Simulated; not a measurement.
**CH4AlFO2S: geometry optimisation**

The task: find the minimum of CH4AlFO2S nearest to the start.

The runs use an electronic-structure code; RKS PBE-D4/def2-SVP.

**1. The system as given**

10 atoms, charge 0, spin multiplicity 1.

Atoms are counted from 1 here; the program's logs count them from 0.

Bond lengths: O1–C2 1.546 Å, O1–Al6 2.005 Å, O1–H7 0.981 Å, C2–F3 1.388 Å, C2–S4 1.825 Å, C2–O5 1.304 Å, S4–H8 1.363 Å, O5–Al6 1.859 Å, Al6–H9 1.596 Å, Al6–H10 1.590 Å. Angles: C2–O1–Al6 85.5°, C2–O1–H7 108.7°, Al6–O1–H7 122.0°, O1–C2–F3 102.2°, O1–C2–S4 111.1°, O1–C2–O5 103.9°, F3–C2–S4 110.2°, F3–C2–O5 115.3°, S4–C2–O5 113.3°, C2–S4–H8 95.1°, C2–O5–Al6 99.1°, O1–Al6–O5 71.1°, O1–Al6–H9 107.5°, O1–Al6–H10 110.8°, O5–Al6–H9 115.6°, O5–Al6–H10 113.8°, H9–Al6–H10 124.7°.

Coordinates:

```mol
CH4AlFO2S
  3D, bonds by distance, orders not assigned

 10 10  0  0  0  0  0  0  0  0999 V2000
    0.8141   -0.3230    0.3652 O   0  0
   -0.7098   -0.3585    0.1080 C   0  0
   -1.2272   -0.2169    1.3887 F   0  0
   -1.2179   -1.9598   -0.6050 S   0  0
   -0.9158    0.6506   -0.6917 O   0  0
    0.7941    1.3794   -0.6941 Al  0  0
    0.9701   -0.3301    1.3334 H   0  0
   -1.0250   -2.6706    0.5419 H   0  0
    1.0330    2.5821    0.3278 H   0  0
    1.5675    1.1958   -2.0712 H   0  0
  1  2  8  0
  1  6  8  0
  1  7  8  0
  2  3  8  0
  2  4  8  0
  2  5  8  0
  4  8  8  0
  5  6  8  0
  6  9  8  0
  6 10  8  0
M  END
```

**2. Relaxation**

Input file input.yaml:

```yaml
crystal:
  periodic: [false, false, false]
  atoms:
    - { symbol: O, position_ang: [0.814114, -0.323002, 0.365225] }
    - { symbol: C, position_ang: [-0.709845, -0.358455, 0.108047] }
    - { symbol: F, position_ang: [-1.227209, -0.216875, 1.388716] }
    - { symbol: S, position_ang: [-1.217947, -1.959846, -0.604992] }
    - { symbol: O, position_ang: [-0.915814, 0.650578, -0.691675] }
    - { symbol: Al, position_ang: [0.7941, 1.379376, -0.694117] }
    - { symbol: H, position_ang: [0.970147, -0.330128, 1.33341] }
    - { symbol: H, position_ang: [-1.024963, -2.670583, 0.541891] }
    - { symbol: H, position_ang: [1.033009, 2.582053, 0.327778] }
    - { symbol: H, position_ang: [1.567508, 1.195781, -2.071183] }
basis:
  gaussian: { orbitals: def2-SVP }
hamiltonian:
  xc: pbe
  dispersion: d4
output:
  forces: true
relax:
  f_tol: 0.003
  max_steps: 120
```

The run is started by

```
$ dft run input.yaml --threads 1 --pin off --max-ram 2560MiB --backend cpu --events-out ev --progress --plain --runs-dir out
```

Output (excerpt; [...] marks lines left out):

```text
Warning: RAYON_NUM_THREADS=1 ignored (pool sized by the plan → 1); use --threads N
[...]
Functional definition: PBE
[...]
1222 factors; their error is unknown
[...]
mean field -25318.64173957 eV, -930.4429223373 hartree, gradient 3.3e-5 eV, S^2 0.000000; 0 other end points of the search recorded, 0 dependent functions left out
[...]
reference -25318.64177911 eV, -930.4429237905 hartree; 32, 32 occupied and 80, 80 virtual orbitals, 1222 factors
relax step   1: F+E_penalty+E_count = -25318.88940172 eV  Δ(F+E_penalty+E_count) = +0.000e0 eV  max|allowed force component| = 2.934e-2 eV/Å  Δτ_max = 0.0000 Å  (29 SCF iters, accepted)
[...]
relax step   7: F+E_penalty+E_count = -25318.88946285 eV  Δ(F+E_penalty+E_count) = -2.523e-6 eV  max|allowed force component| = 3.634e-3 eV/Å  Δτ_max = 0.0031 Å  (24 SCF iters, accepted)
[...]
relax step   8: F+E_penalty+E_count = -25318.88946492 eV  Δ(F+E_penalty+E_count) = -2.072e-6 eV  max|allowed force component| = 1.436e-3 eV/Å  Δτ_max = 0.0011 Å  (19 SCF iters, accepted)
1222 factors; their error is unknown
[...]
mean field -25318.64170755 eV, -930.4429211607 hartree, gradient 5.2e-5 eV, S^2 0.000000; 1 other end points of the search recorded, 0 dependent functions left out
[...]
reference -25318.64174707 eV, -930.4429226130 hartree; 32, 32 occupied and 80, 80 virtual orbitals, 1222 factors
Total energy: -25318.88950444 eV, -930.4520275284 hartree
Atom 0 at     0.812580    -0.322940     0.368771 Å, force    -0.000165    -0.001115     0.000807 eV/Å
Atom 1 at    -0.712495    -0.357236     0.110699 Å, force     0.001436     0.000764    -0.000681 eV/Å
Atom 2 at    -1.230728    -0.220243     1.390415 Å, force    -0.000060    -0.000370     0.000835 eV/Å
Atom 3 at    -1.216369    -1.956302    -0.608516 Å, force     0.000121    -0.000804     0.000986 eV/Å
Atom 4 at    -0.917871     0.654865    -0.686557 Å, force    -0.001152     0.000310    -0.000383 eV/Å
Atom 5 at     0.794587     1.376744    -0.694242 Å, force     0.000239     0.000951    -0.000077 eV/Å
Atom 6 at     0.967051    -0.321277     1.336923 Å, force    -0.000813     0.000222    -0.000902 eV/Å
Atom 7 at    -1.016680    -2.672731     0.533561 Å, force    -0.000155     0.000067    -0.000546 eV/Å
Atom 8 at     1.039327     2.580394     0.324801 Å, force     0.000335    -0.000238    -0.000447 eV/Å
Atom 9 at     1.563697     1.187625    -2.072754 Å, force     0.000214     0.000212     0.000408 eV/Å
Dipole moment:     0.272364    -0.347431     0.477501 e Å
```

Wall time 43 s (1 thread of Arm Neoverse V1, shared host); peak memory 0.18 GiB.

Energy and force along the way:

```
step  energy from step 1 (eV)  largest force component (eV/Å)
   1                   0.0000                          0.0293
   2                   0.0000                          0.0164
   3                   0.0000                          0.0048
   4                   0.0000                          0.0035
   5                  -0.0001                          0.0075
   6                  -0.0001                          0.0049
   7                  -0.0001                          0.0036
   8                  -0.0001                          0.0014
```

Bonds that changed most:

```
  bond  before (Å)  after (Å)  change (Å)
 O1–C2       1.546      1.547      +0.001
 C2–F3       1.388      1.387      -0.001
 C2–S4       1.825      1.824      -0.001
 C2–O5       1.304      1.305      +0.001
O1–Al6       2.005      2.005      -0.000
O5–Al6       1.859      1.858      -0.000
 O1–H7       0.981      0.980      -0.000
Al6–H9       1.596      1.596      -0.000
```

**3. Results**

| quantity | value |
| --- | --- |
| energy gained | 0.0001 eV |
| root mean square move | 0.007 Å |
| dipole moment | 3.12 D |

In words: Bond lengths: O1–C2 1.547 Å, O1–Al6 2.005 Å, O1–H7 0.980 Å, C2–F3 1.387 Å, C2–S4 1.824 Å, C2–O5 1.305 Å, S4–H8 1.363 Å, O5–Al6 1.858 Å, Al6–H9 1.596 Å, Al6–H10 1.590 Å. Angles: C2–O1–Al6 85.5°, C2–O1–H7 108.7°, Al6–O1–H7 121.6°, O1–C2–F3 102.2°, O1–C2–S4 110.9°, O1–C2–O5 103.9°, F3–C2–S4 110.3°, F3–C2–O5 115.4°, S4–C2–O5 113.3°, C2–S4–H8 95.2°, C2–O5–Al6 99.1°, O1–Al6–O5 71.1°, O1–Al6–H9 107.4°, O1–Al6–H10 110.8°, O5–Al6–H9 115.6°, O5–Al6–H10 113.8°, H9–Al6–H10 124.7°. No frequencies were computed here.
